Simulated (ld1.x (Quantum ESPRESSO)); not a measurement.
# Pseudopotential generation for neodymium: TM, PBE, part 2 of 2

Task: generate the file, and judge it by its errors in other configurations, its logarithmic derivatives, its ghosts and its cutoff.

ld1.x (Quantum ESPRESSO) 7.5; PBE, scalar-relativistic. Step numbers count through all parts.

### 3 Testing the new file in other configurations

The input, Nd.test.in:

```
 &input
   title='Nd', zed=60., rel=1, dft='PBE', iswitch=2,
   config='[Xe] 4f4 5d0 6s1 6p0'
 /
 &test
   file_pseudo='Nd.UPF', nconf=8,
   configts(1)='4f4 5d0 6s1 6p0',
   configts(2)='4f4 5d0 6s2 6p0',
   configts(3)='4f4 5d0 6s0 6p0',
   configts(4)='4f3 5d0 6s0 6p0',
   configts(5)='4f4 5d1 6s0 6p0',
   configts(6)='4f4 5d0 6s0 6p1',
   configts(7)='4f2 5d0 6s0 6p0',
   configts(8)='4f4 5d0 6s1 6p1'
 /
```

Started as:

```console
ld1.x < Nd.test.in > Nd.test.out
```

Nd.test.out, the pseudopotential blocks, each with the warnings that came before it:

```text
     ---------------------- Testing the pseudopotential ----------------------

     Nd
     scalar relativistic calculation

     atomic number is 60.00   valence charge is  6.00
     dft =PBE   lsd =0 sic =0 latt =0  beta=0.20 tr2=1.0E-14
     mesh =1257 r(mesh) = 100.04854 xmin = -7.00 dx = 0.01250

     n l     nl             e AE (Ry)        e PS (Ry)    De AE-PS (Ry)
     4 3     4F   1( 4.00)       -0.56207       -0.56201       -0.00007
     3 2     5D   1( 0.00)       -0.53759       -0.53759        0.00000
     1 0     6S   1( 1.00)       -0.60255       -0.60256        0.00000
     2 1     6P   1( 0.00)       -0.38499       -0.38499       -0.00000

     eps = 4.8E-15  iter = 19

     Etot =  -19247.549946 Ry,   -9623.774973 Ha, -261876.257938 eV
     Etotps =   -17.520047 Ry,      -8.760023 Ha,    -238.372382 eV

     Ekin =      93.750658 Ry,      46.875329 Ha,    1275.542684 eV
     Encl =     -47.583398 Ry,     -23.791699 Ha,    -647.405112 eV
     Ehrt =      16.002786 Ry,       8.001393 Ha,     217.728996 eV
     Ecxc =      -4.696754 Ry,      -2.348377 Ha,     -63.902594 eV
     Epseu=     -74.993339 Ry,     -37.496669 Ha,   -1020.336356 eV

     ---------------------- End of pseudopotential test ----------------------

     Warning: n=2, l=1 expected 0 nodes, found 1
     ---------------------- Testing the pseudopotential ----------------------

     Nd
     scalar relativistic calculation

     atomic number is 60.00   valence charge is  6.00
     dft =PBE   lsd =0 sic =0 latt =0  beta=0.20 tr2=1.0E-14
     mesh =1257 r(mesh) = 100.04854 xmin = -7.00 dx = 0.01250

     n l     nl             e AE (Ry)        e PS (Ry)    De AE-PS (Ry)
     4 3     4F   1( 4.00)       -0.12871       -0.12865       -0.00005
     3 2     5D   1( 0.00)       -0.14092       -0.14276        0.00184
     1 0     6S   1( 2.00)       -0.25737       -0.25937        0.00200
     2 1     6P   1( 0.00)       -0.09054       -0.09054        0.00000

     eps = 9.2E-15  iter = 22

     Etot =  -19247.976098 Ry,   -9623.988049 Ha, -261882.056035 eV
     Etotps =   -17.948531 Ry,      -8.974265 Ha,    -244.202200 eV
     dEtot_ae =      -0.426152 Ry
     dEtot_ps =      -0.428484 Ry,   Delta E=       0.002332 Ry

     Ekin =      93.208324 Ry,      46.604162 Ha,    1268.163859 eV
     Encl =     -50.214029 Ry,     -25.107015 Ha,    -683.196670 eV
     Ehrt =      18.323977 Ry,       9.161988 Ha,     249.310403 eV
     Ecxc =      -4.946370 Ry,      -2.473185 Ha,     -67.298798 eV
     Epseu=     -74.320432 Ry,     -37.160216 Ha,   -1011.180995 eV

     ---------------------- End of pseudopotential test ----------------------

     ---------------------- Testing the pseudopotential ----------------------

     Nd
     scalar relativistic calculation

     atomic number is 60.00   valence charge is  6.00
     dft =PBE   lsd =0 sic =0 latt =0  beta=0.20 tr2=1.0E-14
     mesh =1257 r(mesh) = 100.04854 xmin = -7.00 dx = 0.01250

     n l     nl             e AE (Ry)        e PS (Ry)    De AE-PS (Ry)
     4 3     4F   1( 4.00)       -1.07123       -1.05931       -0.01192  !
     3 2     5D   1( 0.00)       -0.99726       -0.97086       -0.02640  !
     1 0     6S   1( 0.00)       -0.98448       -0.93788       -0.04660  !
     2 1     6P   1( 0.00)       -0.70745       -0.70745        0.00000

     eps = 1.3E-15  iter =  7

     Etot =  -19246.757139 Ry,   -9623.378569 Ha, -261865.471244 eV
     Etotps =   -16.745237 Ry,      -8.372619 Ha,    -227.830562 eV
     dEtot_ae =       0.792807 Ry
     dEtot_ps =       0.774809 Ry,   Delta E=       0.017998 Ry

     Ekin =      94.542396 Ry,      47.271198 Ha,    1286.314832 eV
     Encl =     -44.505558 Ry,     -22.252779 Ha,    -605.528968 eV
     Ehrt =      13.781329 Ry,       6.890665 Ha,     187.504539 eV
     Ecxc =      -4.489484 Ry,      -2.244742 Ha,     -61.082541 eV
     Epseu=     -76.073921 Ry,     -38.036961 Ha,   -1035.038424 eV

     ---------------------- End of pseudopotential test ----------------------

     Warning: n=1, l=0 expected 0 nodes, found 1
     Warning: n=4, l=3 expected 0 nodes, found 1
     ---------------------- Testing the pseudopotential ----------------------

     Nd
     scalar relativistic calculation

     atomic number is 60.00   valence charge is  6.00
     dft =PBE   lsd =0 sic =0 latt =0  beta=0.20 tr2=1.0E-14
     mesh =1257 r(mesh) = 100.04854 xmin = -7.00 dx = 0.01250

     n l     nl             e AE (Ry)        e PS (Ry)    De AE-PS (Ry)
     4 3     4F   1( 3.00)       -2.26253       -2.47126        0.20874  !
     3 2     5D   1( 0.00)       -1.77290       -1.78163        0.00873  !
     1 0     6S   1( 0.00)       -1.56798       -1.56798        0.00000
     2 1     6P   1( 0.00)       -1.21126       -1.21126        0.00000

     eps = 8.1E-15  iter =  8

     Etot =  -19245.107187 Ry,   -9622.553593 Ha, -261843.022501 eV
     Etotps =   -15.009385 Ry,      -7.504693 Ha,    -204.213090 eV
     dEtot_ae =       2.442760 Ry
     dEtot_ps =       2.510662 Ry,   Delta E=      -0.067902 Ry

     Ekin =      78.741288 Ry,      39.370644 Ha,    1071.329800 eV
     Encl =     -34.837582 Ry,     -17.418791 Ha,    -473.989450 eV
     Ehrt =       8.553228 Ry,       4.276614 Ha,     116.372596 eV
     Ecxc =      -3.410115 Ry,      -1.705057 Ha,     -46.396973 eV
     Epseu=     -64.056205 Ry,     -32.028102 Ha,    -871.529063 eV

     ---------------------- End of pseudopotential test ----------------------

     ---------------------- Testing the pseudopotential ----------------------

     Nd
     scalar relativistic calculation

     atomic number is 60.00   valence charge is  6.00
     dft =PBE   lsd =0 sic =0 latt =0  beta=0.20 tr2=1.0E-14
     mesh =1257 r(mesh) = 100.04854 xmin = -7.00 dx = 0.01250

     n l     nl             e AE (Ry)        e PS (Ry)    De AE-PS (Ry)
     4 3     4F   1( 4.00)       -0.43458       -0.41236       -0.02222  !
     3 2     5D   1( 1.00)       -0.45042       -0.45242        0.00201
     1 0     6S   1( 0.00)       -0.54293       -0.52949       -0.01344  !
     2 1     6P   1( 0.00)       -0.34061       -0.34061        0.00000

     eps = 8.3E-15  iter = 11

     Etot =  -19247.470955 Ry,   -9623.735477 Ha, -261875.183201 eV
     Etotps =   -17.449697 Ry,      -8.724849 Ha,    -237.415225 eV
     dEtot_ae =       0.078992 Ry
     dEtot_ps =       0.070350 Ry,   Delta E=       0.008642 Ry

     Ekin =      93.188076 Ry,      46.594038 Ha,    1267.888366 eV
     Encl =     -48.902608 Ry,     -24.451304 Ha,    -665.353882 eV
     Ehrt =      16.707942 Ry,       8.353971 Ha,     227.323130 eV
     Ecxc =      -4.776013 Ry,      -2.388007 Ha,     -64.980968 eV
     Epseu=     -73.667094 Ry,     -36.833547 Ha,   -1002.291871 eV

     ---------------------- End of pseudopotential test ----------------------

     BEWARE! Errors in PS-KS equations
     Warning: n=3, l=2 expected 0 nodes, found 1
     ---------------------- Testing the pseudopotential ----------------------

     Nd
     scalar relativistic calculation

     atomic number is 60.00   valence charge is  6.00
     dft =PBE   lsd =0 sic =0 latt =0  beta=0.20 tr2=1.0E-14
     mesh =1257 r(mesh) = 100.04854 xmin = -7.00 dx = 0.01250

     n l     nl             e AE (Ry)        e PS (Ry)    De AE-PS (Ry)
     4 3     4F   1( 4.00)       -0.64523       -0.04428       -0.60095  !
     3 2     5D   1( 0.00)       -0.60250       -0.60250        0.00000
     1 0     6S   1( 0.00)       -0.65042       -0.65042        0.00000
     2 1     6P   1( 1.00)       -0.43113       -0.48278        0.05165  !

     eps = 1.6E-16  iter = 43

     Etot =  -19247.331379 Ry,   -9623.665690 Ha, -261873.284183 eV
     Etotps =    -0.659893 Ry,      -0.329946 Ha,      -8.978301 eV
     dEtot_ae =       0.218567 Ry
     dEtot_ps =      16.860154 Ry,   Delta E=     -16.641587 Ry

     Ekin =      -0.659893 Ry,      -0.329946 Ha,      -8.978301 eV
     Encl =       0.000000 Ry,       0.000000 Ha,       0.000000 eV
     Ehrt =       0.000000 Ry,       0.000000 Ha,       0.000000 eV
     Ecxc =       0.000000 Ry,       0.000000 Ha,       0.000000 eV

     ---------------------- End of pseudopotential test ----------------------

     ---------------------- Testing the pseudopotential ----------------------

     Nd
     scalar relativistic calculation

     atomic number is 60.00   valence charge is  6.00
     dft =PBE   lsd =0 sic =0 latt =0  beta=0.20 tr2=1.0E-14
     mesh =1257 r(mesh) = 100.04854 xmin = -7.00 dx = 0.01250

     n l     nl             e AE (Ry)        e PS (Ry)    De AE-PS (Ry)
     4 3     4F   1( 2.00)       -3.65761       -4.13755        0.47994  !
     3 2     5D   1( 0.00)       -2.66043       -2.72884        0.06841  !
     1 0     6S   1( 0.00)       -2.22869       -2.22869        0.00000
     2 1     6P   1( 0.00)       -1.79880       -1.79880        0.00000

     eps = 1.9E-15  iter =  9

     Etot =  -19242.158684 Ry,   -9621.079342 Ha, -261802.906073 eV
     Etotps =   -11.719064 Ry,      -5.859532 Ha,    -159.445994 eV
     dEtot_ae =       5.391263 Ry
     dEtot_ps =       5.800983 Ry,   Delta E=      -0.409720 Ry

     Ekin =      56.391878 Ry,      28.195939 Ha,     767.250591 eV
     Encl =     -23.775447 Ry,     -11.887724 Ha,    -323.481441 eV
     Ehrt =       4.040875 Ry,       2.020438 Ha,      54.978910 eV
     Ecxc =      -2.157701 Ry,      -1.078850 Ha,     -29.357012 eV
     Epseu=     -46.218670 Ry,     -23.109335 Ha,    -628.837042 eV

     ---------------------- End of pseudopotential test ----------------------

     BEWARE! Errors in PS-KS equations
     ---------------------- Testing the pseudopotential ----------------------

     Nd
     scalar relativistic calculation

     atomic number is 60.00   valence charge is  6.00
     dft =PBE   lsd =0 sic =0 latt =0  beta=0.20 tr2=1.0E-14
     mesh =1257 r(mesh) = 100.04854 xmin = -7.00 dx = 0.01250

     n l     nl             e AE (Ry)        e PS (Ry)    De AE-PS (Ry)
     4 3     4F   1( 4.00)       -0.21554       -0.31588        0.10034  !
     3 2     5D   1( 0.00)       -0.20814       -0.20814        0.00000
     1 0     6S   1( 1.00)       -0.30609       -0.59937        0.29328  !
     2 1     6P   1( 1.00)       -0.13081       -0.21867        0.08786  !

     eps = 6.8E-15  iter = 41

     Etot =  -19247.805062 Ry,   -9623.902531 Ha, -261879.728970 eV
     Etotps =    -2.081557 Ry,      -1.040779 Ha,     -28.321028 eV
     dEtot_ae =      -0.255116 Ry
     dEtot_ps =      15.438490 Ry,   Delta E=     -15.693606 Ry

     Ekin =      -2.081557 Ry,      -1.040779 Ha,     -28.321028 eV
     Encl =       0.000000 Ry,       0.000000 Ha,       0.000000 eV
     Ehrt =       0.000000 Ry,       0.000000 Ha,       0.000000 eV
     Ecxc =       0.000000 Ry,       0.000000 Ha,       0.000000 eV

     ---------------------- End of pseudopotential test ----------------------
```

2 tests gave no usable energy difference (4f4 5d0 6s0 6p1; 4f4 5d0 6s1 6p1).

Energies count from the reference configuration 4f4 5d0 6s1 6p0; the error is all-electron less pseudo. A star marks tests that logged a warning.

```tsv
valence configuration	charge	ΔE all-electron (eV)	error AE − PS (meV)
4f4 5d0 6s2 6p0 *	0	-5.798	+32
4f4 5d0 6s0 6p0	+2	10.787	+245
4f3 5d0 6s0 6p0 *	+3	33.235	-924
4f4 5d1 6s0 6p0	+1	1.075	+118
4f2 5d0 6s0 6p0	+4	73.352	-5575
```

### 4 Logarithmic derivatives

Taken from the files of the generation run. The phase is arctan(r·u′/u) with u = r·R, unwrapped, with energies in Ry. A pole is an energy at which the radial function vanishes at the test radius. The pseudo phase is shifted by a multiple of π to meet the all-electron one at the reference energy. Levels narrower than the energy grid can be missing from the poles. The last column is the largest difference on the grid between −1 and +1 Ry.

| channel | radius (bohr) | reference (Ry) | poles AE | poles PS | window around the reference with phases within 0.05 rad (Ry) | largest difference near zero (rad) |
| --- | --- | --- | --- | --- | --- | --- |
| s | 4.31 | -0.60 | 0.01, 3.29 | -1.89, 0.00, 2.39 | -1.9 to 0.8 | 0.068 |
| p | 4.31 | -0.38 | -2.05, 0.65, 4.12 | -0.43, 0.71, 3.60 | -0.4 to 1.8 | 3.122 |
| d | 4.31 | -0.54 | -0.37, 1.88 | -0.37, 1.87 | below 3.2 | 0.004 |
| f | 4.31 | -0.56 | -0.55, 1.20, 3.82 | -0.55, 1.26, 4.24 | below 0.2 | 0.081 |

Phases (rad) along the scan:

| E (Ry) | p AE | p PS | f AE | f PS |
| --- | --- | --- | --- | --- |
| -3.00 | 1.417 | 1.419 | 1.436 | 1.436 |
| -2.52 | 1.395 | 1.400 | 1.423 | 1.423 |
| -2.04 | -1.642 | 1.373 | 1.406 | 1.406 |
| -1.56 | -1.801 | 1.327 | 1.382 | 1.382 |
| -1.08 | -1.895 | 1.231 | 1.343 | 1.343 |
| -0.60 | -2.235 | 0.877 | 1.161 | 1.162 |
| -0.12 | -4.166 | -4.128 | -2.033 | -2.029 |
| 0.36 | -4.627 | -4.607 | -3.445 | -3.364 |
| 0.84 | -4.755 | -4.740 | -4.559 | -4.537 |
| 1.32 | -4.859 | -4.848 | -4.750 | -4.728 |
| 1.80 | -5.077 | -5.113 | -4.911 | -4.858 |
| 2.28 | -6.775 | -7.278 | -5.800 | -5.184 |
| 2.76 | -7.624 | -7.715 | -7.597 | -7.319 |
| 3.24 | -7.759 | -7.812 | -7.772 | -7.703 |
| 3.72 | -7.819 | -7.867 | -7.843 | -7.798 |
| 4.20 | -7.860 | -7.917 | -7.896 | -7.851 |
| 4.68 | -7.897 | -7.990 | -7.962 | -7.893 |

### 5 Plane-wave convergence, by spherical Bessel functions

A separate test, outside the generator: the pseudo-atom's Hamiltonian at the reference potential is diagonalised in spherical Bessel functions j_l(qr) that vanish at 20 bohr, with q² up to the cutoff.

All-electron valence levels (Ry): 6s -0.6026, 6p -0.3850, 4f -0.5621, 5d -0.5376. The lowest levels of each channel (Ry) by cutoff; the last column sums, over occupied levels, occupation times the distance from the level at 400 Ry. A positive value at high cutoff is not a bound level.

| cutoff (Ry) | s #1 | s #2 | p #1 | p #2 | f #1 | d #1 | Σ f·Δε (mRy) |
| --- | --- | --- | --- | --- | --- | --- | --- |
| 8 | -1.8303 | -0.6023 | -0.3850 | -0.3427 | -0.0868 | -0.5152 | 1901.0 |
| 25 | -1.8876 | -0.6026 | -0.4365 | -0.3850 | -0.0870 | -0.5376 | 1899.8 |
| 50 | -1.8877 | -0.6026 | -0.4366 | -0.3850 | -0.0871 | -0.5376 | 1899.4 |
| 100 | -1.8877 | -0.6026 | -0.4366 | -0.3850 | -0.0885 | -0.5376 | 1894.0 |
| 180 | -1.8877 | -0.6026 | -0.4366 | -0.3850 | -0.5091 | -0.5376 | 211.4 |
| 230 | -1.8877 | -0.6026 | -0.4366 | -0.3850 | -0.5598 | -0.5376 | 8.7 |
| 300 | -1.8877 | -0.6026 | -0.4366 | -0.3850 | -0.5618 | -0.5376 | 0.5 |
| 400 | -1.8877 | -0.6026 | -0.4366 | -0.3850 | -0.5620 | -0.5376 | 0.0 |

The sum stays within 10 mRy from 230 Ry and within 1 mRy from 300 Ry. The sum leaves out empty levels, which can need more. Ghost test: ghost states, bound below the all-electron valence or empty levels of the same l: s at -25.7 eV, p at -5.9 eV.

### 6 What came out

The summary covers parts 1 to 2.

| quantity | value |
| --- | --- |
| cutoffs for 10 and 1 mRy, occupied levels | 230 Ry and 300 Ry |
| bound ghosts | s at -25.68 eV, p at -5.94 eV |
| largest test error (AE − PS) | -5575 meV, for 4f2 5d0 6s0 6p0 (2 tests unsolved) |
| largest phase difference near zero energy, channels read | 3.122 rad |

**Reading.** A bound ghost (s, p) makes it unfit for use: electrons can fall into a state that the atom doesn't have. By total energies transferability is poor: the largest error is 5575 meV on 73.4 eV, for 4f2 5d0 6s0 6p0. That test lies far up in energy; among those under 40 eV, nearer to bonding, the largest error is 924 meV. Of the tests 2 gave no usable energy difference, which is a warning in itself. By its cutoff, 230 Ry for the looser tolerance, it is very hard. The slowest occupied level is 4f: taken alone it needs 260 Ry to come within 1 mRy, against 8 Ry for 6s. Of the channels read, p scatters worst near zero energy, by up to 3.12 rad. A step near π is an extra or missing state, not a misfit of shape. The pseudo curves have poles with no partner nearby in the atom's: s at -1.89 Ry, p at -0.43 Ry. These are tests on the free atom; a crystal test is still owed.

Run time: the calculation behind this took 2.1 s of wall time on one thread of Arm Neoverse V2. The machine was shared with other jobs, which can slow a run.
